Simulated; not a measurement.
# K2Si2Ag: one candidate structure

Where does K2Si2Ag go from the start given, CaMg2As2 type (P-3m1, No. 164)?

Computed with an electronic-structure code (DFT PBE, scalar-relativistic, plane waves, PAW, unless a step's input says otherwise).

**1. The structure to begin with**

Symmetry: P-3m1, No. 164, trigonal system. The conventional cell has a = 4.571 Å, b = 4.571 Å, c = 7.510 Å, α = 90.00°, β = 90.00°, γ = 120.00°. K (site symmetry 3m) has 4 Si at 2.78 to 2.88 Å in its first shell of neighbours. Si (site symmetry 3m) has 4 K at 2.78 to 2.88 Å and 3 Ag at 3.24 Å in its first shell of neighbours. Ag (site symmetry -3m) has 6 Si at 3.24 Å in its first shell of neighbours.

Structure file:

```
K Si Ag
1.0
     4.57139    0.00000    0.00000
    -2.28570    3.95894    0.00000
     0.00000    0.00000    7.51014
K Si Ag
2 2 1
Cartesian
  0.0000 2.6393 4.7629
  2.2857 1.3196 2.7472
  0.0000 2.6393 1.8828
  2.2857 1.3196 5.6273
  0.0000 0.0000 0.0000
```

This is candidate A: CaMg2As2 type (P-3m1, No. 164).

**2. A first look at the start (candidate A)**

Contents of input.yaml:

```yaml
crystal:
  lattice:
    - [4.571390512, 0.0, 0.0]
    - [-2.285695256, 3.9589403141, 0.0]
    - [0.0, 0.0, 7.5101417446]
  atoms:
    - { symbol: K, position: [0.3333333333, 0.6666666667, 0.6342] }
    - { symbol: K, position: [0.6666666667, 0.3333333333, 0.3658] }
    - { symbol: Si, position: [0.3333333333, 0.6666666667, 0.2507] }
    - { symbol: Si, position: [0.6666666667, 0.3333333333, 0.7493] }
    - { symbol: Ag, position: [0.0, 0.0, 0.0] }
basis:
  ecutwfc: 420
kpoints:
  mp_grid: { grid: [6, 6, 4] }
hamiltonian:
  xc: pbe
scf:
  occupations: { method: gaussian, width: 0.1 }
  lower_state_search: "off"
output:
  forces: true
  stress: true
  eigenvalues: true
```

On the command line:

```bash
dft run input.yaml --threads 1 --pin off --max-ram 2560MiB --backend cpu --events-out ev --progress --plain --runs-dir out
```

Output (excerpt; [...] marks lines left out):

```text
[...]
SCF converged after 8 iterations
Free energy (F): -11931.220603 eV
[...]
E sigma→0 (E₀):  -11931.204911 eV
Entropy (-TS):   -0.031383 eV (-6.277 meV/atom)
Fermi energy:    5.939423 eV
[...]
--- Forces (eV/Å), atoms counted from 1 ---
  atom   1  K      0.00000000     0.00000000     0.54075281
  atom   2  K      0.00000000    -0.00000000    -0.54075281
  atom   3  Si     0.00000000    -0.00000000    -3.57585632
  atom   4  Si    -0.00000000     0.00000000     3.57585632
  atom   5  Ag    -0.00000000    -0.00000000     0.00000000
[...]
--- Stress (GPa, compression-positive) ---
        6.119493      -0.000000       0.000000
       -0.000000       6.119493       0.000000
        0.000000       0.000000       2.966917
  P = ⅓ Tr σ = 5.0686 GPa (50.686 kbar)
--- Band table (eV; the first three rows and the last of 24) ---
  k-point 0: bands = ["-85.3653", "-48.8520", "-48.8275", "-48.8275", "-24.5893", "-24.4375", "-8.3119", "-8.3098", "-8.3098", "-8.0476", "-8.0107", "-8.0107", "-1.5796", "-0.6023", "2.2246", "2.2246", "2.2425", "2.3978", "2.3978", "3.9277", "5.9019", "5.9019", "5.9841", "6.5528", [...]
[...]
```

Run time: 4.8 s. Hardware: 1 thread of Arm Neoverse V2, shared host; peak memory 0.39 GiB.

The probe gives pressure 5.1 GPa, largest force 3.58 eV/Å, gap on this mesh none (metal). With stress or forces this large, a rough relaxation on a coarse mesh goes ahead of the careful one.

[end of part 1 of 3]
